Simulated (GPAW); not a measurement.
Write an ASE script for GPAW 26.7.0 that does the following.

```yaml
Task: relaxation of cell and atoms
Functional: LDA
Potentials_or_basis: the program's PAW data sets (release 1.2.1) made for this functional
Cutoff: 600 eV
Basis: pw
k_mesh: 7 × 7 × 5
Occupations: fermi-dirac, width 0.05 eV
Spin: no spin polarisation
Maxiter: 150
Optimizer: BFGS
Fmax: 0.02 eV/Å
Max_steps: 60
Convergence: density=1e-05 forces=0.0001
```

The structure of MoI lies in POSCAR:

```
MoI
1.0
    3.6232628200      0.0000000000      0.0000000000
    0.0000000000      3.6232628200      0.0000000000
    0.0000000000      0.0000000000      5.0420814100
Mo I
1 1
Direct
    0.5000000000      0.5000000000      0.5000000000
    0.0000000000      0.0000000000      0.5000000000
```

The cell was built by a generator and needn't be a form met in nature.

These files were run (other wordings do the same):

run.py

```python
from ase.filters import FrechetCellFilter
from ase.io import read, write
from ase.optimize import BFGS
from gpaw import GPAW, PW

atoms = read('POSCAR')

calc = GPAW(mode=PW(600),
            xc='LDA',
            kpts={'size': (7, 7, 5), 'gamma': True},
            occupations={'name': 'fermi-dirac', 'width': 0.05},
            nbands=21,
            convergence={'density': 1e-05, 'forces': 0.0001},
            maxiter=150,
            txt='gpaw.txt')
atoms.calc = calc
opt = BFGS(FrechetCellFilter(atoms), trajectory='relax.traj', logfile='-')
done = opt.run(fmax=0.02, steps=60)
calc.write('gs.gpw')
write('result.traj', atoms)
print('Converged:', done)
print('Cell:', atoms.cell.cellpar().round(4))
print('Volume:', round(atoms.get_volume(), 4))
print(atoms.get_scaled_positions().round(5))
```

Potentials or basis: the program's PAW data sets (release 1.2.1) made for this functional, pw.

Launch:

```sh
$ OMP_NUM_THREADS=1 python run.py
```

It gave:

The relaxed volume is 22.49 Å³/atom and the relaxed cell is a = 3.814 Å, b = 3.814 Å, c = 3.091 Å, α = 90.00°, β = 90.00°, γ = 90.00°. The space group after relaxing (to 0.05 Å) is P4/mmm (No. 123), the energy gained by relaxing is 764.8 meV/atom and the ionic steps are 19. The pressure after relaxing is 0.0 GPa and the band gap on the k mesh is none (metal or under the smearing width).

Caveat: the real-space grid changes only in steps as the cell moves; the volume moved by over 15 % at a fixed basis, so the end points are rough; an odd number of electrons without spin polarisation forces a metal; a magnetic or distorted state may lie lower.

It took 3.2 min on 1 thread of Intel(R) Xeon(R) 6975P-C (Granite Rapids), with other jobs on the host, peak memory 0.31 GiB.
